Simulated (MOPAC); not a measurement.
# AM1 run of CH6AlNO (SMILES [CH3][Al]([NH2])[OH]), part 2 of 2

MOPAC 23.2.5. Earlier steps stand in the parts before.

## Step 3: The doublet cation: a single-point energy at AM1

The input, job.mop:

```
AM1 DISP UHF CHARGE=1 1SCF THREADS=1 AUX(PRECISION=6)
CH6AlNO, AM1

C     -1.177289 1     0.993083 1    -0.075586 1
Al     0.287570 1     0.002359 1    -0.131104 1
N      0.489378 1    -1.460283 1     0.641512 1
O      1.650299 1     0.554984 1    -1.049138 1
H     -1.565286 1     1.195887 1    -1.105586 1
H     -0.972238 1     1.987556 1     0.395469 1
H     -2.000327 1     0.510525 1     0.504702 1
H     -0.196457 1    -1.901303 1     1.199193 1
H      1.315019 1    -2.001157 1     0.600521 1
H      2.389639 1    -0.045793 1    -1.017231 1
```

Run with:

```bash
$ mopac job.mop
```

job.out:

```text
MOPAC v23.2.5
AM1 CALCULATION RESULTS

 *  AM1        - The AM1 Hamiltonian to be used
 *  UHF        - UNRESTRICTED HARTREE-FOCK CALCULATION
 *
 *
 *
 *                 CHARGE ON SYSTEM = +1
 *
 *
 *
 *  1SCF       - DO 1 SCF AND THEN STOP
 *  THREADS=1  - MULTI-THREADING NOT USED
 *  AUX        - OUTPUT AUXILIARY INFORMATION
 *  DISP       - PRINT DISPERSION AND HYDROGEN BOND ENERGIES
AM1 DISP UHF CHARGE=1 1SCF THREADS=1 AUX(PRECISION=6)
 CH6AlNO, AM1

   ATOM   CHEMICAL          X               Y               Z
  NUMBER   SYMBOL      (ANGSTROMS)     (ANGSTROMS)     (ANGSTROMS)

     1       C         -1.17728900  *   0.99308300  *  -0.07558600  *
     2      Al          0.28757000  *   0.00235900  *  -0.13110400  *
     3       N          0.48937800  *  -1.46028300  *   0.64151200  *
     4       O          1.65029900  *   0.55498400  *  -1.04913800  *
     5       H         -1.56528600  *   1.19588700  *  -1.10558600  *
     6       H         -0.97223800  *   1.98755600  *   0.39546900  *
     7       H         -2.00032700  *   0.51052500  *   0.50470200  *
     8       H         -0.19645700  *  -1.90130300  *   1.19919300  *
     9       H          1.31501900  *  -2.00115700  *   0.60052100  *
    10       H          2.38963900  *  -0.04579300  *  -1.01723100  *

          CARTESIAN COORDINATES

    NO.       ATOM           X           Y           Z

     1         C         -1.1773      0.9931     -0.0756
     2        Al          0.2876      0.0024     -0.1311
     3         N          0.4894     -1.4603      0.6415
     4         O          1.6503      0.5550     -1.0491
     5         H         -1.5653      1.1959     -1.1056
     6         H         -0.9722      1.9876      0.3955
     7         H         -2.0003      0.5105      0.5047
     8         H         -0.1965     -1.9013      1.1992
     9         H          1.3150     -2.0012      0.6005
    10         H          2.3896     -0.0458     -1.0172

           Empirical Formula: C H6 N O Al  =    10 atoms

      MOLECULAR POINT GROUP   :   Cs

          UHF CALCULATION, NO. OF ALPHA ELECTRONS =   12
                           NO. OF BETA  ELECTRONS =   11

 -------------------------------------------------------------------------------
 AM1 DISP UHF CHARGE=1 1SCF THREADS=1 AUX(PRECISION=6)
 CH6AlNO, AM1

     1SCF WAS SPECIFIED, SO BFGS WAS NOT USED
     SCF FIELD WAS ACHIEVED

                              AM1 CALCULATION

          FINAL HEAT OF FORMATION =        109.19474 KCAL/MOL =     456.87080 KJ/MOL

          TOTAL ENERGY            =     -18016.83272 KCAL/MOL = ELECTRONIC ENERGY + CORE-CORE REPULSION
          ENERGY OF ATOMS         =      18126.02746 KCAL/MOL
                              SUM =        109.19474 KCAL/MOL
          DISPERSION ENERGY       =          0.00000 KCAL/MOL
                              SUM =        109.19474 KCAL/MOL = FINAL HEAT OF FORMATION

          TOTAL ENERGY            =       -781.28381 EV
          ELECTRONIC ENERGY       =      -2128.60382 EV
          CORE-CORE REPULSION     =       1347.32001 EV
          COSMO AREA              =        111.78 SQUARE ANGSTROMS
          COSMO VOLUME            =         98.45 CUBIC ANGSTROMS

          IONIZATION POTENTIAL    =         16.333924 EV
          ALPHA SOMO LUMO (EV)    =        -16.342 -5.359
          BETA  SOMO LUMO (EV)    =        -16.334 -8.656
          NO. OF ALPHA ELECTRONS  =         12
          NO. OF BETA  ELECTRONS  =         11
          MOLECULAR WEIGHT        =         75.0460         POINT GROUP:  Cs

          MOLECULAR DIMENSIONS (Angstroms)

            Atom       Atom       Distance
            H    10    H     7     4.67948
            H     8    H     5     3.99541
            H     6    H     5     1.73729

          SCF CALCULATIONS        =          1

          WALL-CLOCK TIME         =      0.008 SECONDS
          COMPUTATION TIME        =      0.010 SECONDS

   ATOM   CHEMICAL          X               Y               Z
  NUMBER   SYMBOL      (ANGSTROMS)     (ANGSTROMS)     (ANGSTROMS)

     1       C         -1.17728900  *   0.99308300  *  -0.07558600  *
     2      Al          0.28757000  *   0.00235900  *  -0.13110400  *
     3       N          0.48937800  *  -1.46028300  *   0.64151200  *
     4       O          1.65029900  *   0.55498400  *  -1.04913800  *
     5       H         -1.56528600  *   1.19588700  *  -1.10558600  *
     6       H         -0.97223800  *   1.98755600  *   0.39546900  *
     7       H         -2.00032700  *   0.51052500  *   0.50470200  *
     8       H         -0.19645700  *  -1.90130300  *   1.19919300  *
     9       H          1.31501900  *  -2.00115700  *   0.60052100  *
    10       H          2.38963900  *  -0.04579300  *  -1.01723100  *

                             CARTESIAN COORDINATES

   1    C       -1.177289000     0.993083000    -0.075586000
   2   Al        0.287570000     0.002359000    -0.131104000
   3    N        0.489378000    -1.460283000     0.641512000
   4    O        1.650299000     0.554984000    -1.049138000
   5    H       -1.565286000     1.195887000    -1.105586000
   6    H       -0.972238000     1.987556000     0.395469000
   7    H       -2.000327000     0.510525000     0.504702000
   8    H       -0.196457000    -1.901303000     1.199193000
   9    H        1.315019000    -2.001157000     0.600521000
  10    H        2.389639000    -0.045793000    -1.017231000

           Empirical Formula: C H6 N O Al  =    10 atoms

      MOLECULAR POINT GROUP   :   Cs

          ALPHA EIGENVALUES
 -42.00209 -40.50322 -33.24214 -24.93976 -23.73376 -22.23581 -21.11937 -18.21844
 -17.92817 -17.43871 -17.10397 -16.34222  -5.35924  -4.95443  -3.19166  -2.81465
  -2.47243  -1.49883   0.26992   0.32215   1.06356   1.24087

           BETA EIGENVALUES
 -40.41726 -39.36245 -33.24047 -24.45313 -23.11749 -22.19305 -18.16403 -17.98431
 -17.37720 -16.71996 -16.33392  -8.65608  -4.78252  -4.31494  -3.08716  -2.48048
  -2.29322  -1.23162   0.27050   0.32360   1.06956   1.26587

              NET ATOMIC CHARGES AND DIPOLE CONTRIBUTIONS

  ATOM NO.   TYPE          CHARGE      No. of ELECS.   s-Pop       p-Pop
    1          C          -0.438722        4.4387     1.24083     3.19789
    2         Al           0.786125        2.2139     0.88952     1.32436
    3          N          -0.077561        5.0776     1.54538     3.53218
    4          O          -0.405725        6.4057     1.84993     4.55579
    5          H           0.150181        0.8498     0.84982
    6          H           0.149036        0.8510     0.85096
    7          H           0.106736        0.8933     0.89326
    8          H           0.256795        0.7432     0.74320
    9          H           0.243163        0.7568     0.75684
   10          H           0.229972        0.7700     0.77003
 DIPOLE           X         Y         Z       TOTAL
 POINT-CHG.    -0.403    -4.817     3.018     5.699
 HYBRID         0.739    -1.463     0.541     1.726
 SUM            0.337    -6.281     3.559     7.227

          ATOMIC ORBITAL ELECTRON POPULATIONS

     Atom    s        px        py        pz
    1  C   1.24083   1.05501   1.06908   1.07380
    2 Al   0.88952   0.57803   0.40887   0.33745
    3  N   1.54538   1.17206   1.26247   1.09766
    4  O   1.84993   1.34105   1.52350   1.69124
    5  H   0.84982
    6  H   0.85096
    7  H   0.89326
    8  H   0.74320
    9  H   0.75684
   10  H   0.77003

                    (SZ)    =    0.500000
                    (S**2)  =    0.760954

          ATOMIC ORBITAL SPIN POPULATIONS

    Atom   Total    s     px     py     pz
         Atomic
    1  C -0.0031 -0.000 -0.002 -0.003  0.002
    2 Al -0.0580 -0.002 -0.004 -0.029 -0.023
    3  N  1.0738  0.048  0.152  0.242  0.631
    4  O  0.0674  0.002  0.011  0.012  0.043
    5  H  0.0010  0.001
    6  H  0.0016  0.002
    7  H -0.0001 -0.000
    8  H -0.0401 -0.040
    9  H -0.0399 -0.040
   10  H -0.0026 -0.003

 *                    *
 * JOB ENDED NORMALLY *
 *                    *

 TOTAL JOB TIME:             0.01 SECONDS

 == MOPAC DONE ==
```

Wall time 0.04 s (1 thread of Arm Neoverse V2, shared host).

## Step 4: What came out

This closing draws on all 2 parts.

At AM1:

| quantity | value |
| --- | --- |
| run 2, AM1: heat of formation | -107.1 kcal/mol |
| run 2, AM1: lowest harmonic wavenumber | 372i cm⁻¹ (imaginary) |
| run 2, AM1: highest harmonic wavenumber | 3598 cm⁻¹ |
| doublet cation: total energy | -28.71165 Eh |
| doublet cation: HOMO energy (over α and β) | -16.33 eV |
| doublet cation: LUMO energy (over α and β) | -8.66 eV |
| doublet cation: heat of formation | 109.2 kcal/mol |
| doublet cation: ⟨S²⟩ | 0.761 |
| vertical ionisation energy (to the doublet cation) | 9.378 eV |

In words: Removing an electron at fixed nuclei costs 9.38 eV (216 kcal/mol). 1 mode is imaginary (lowest 372i cm⁻¹): a first-order saddle point.
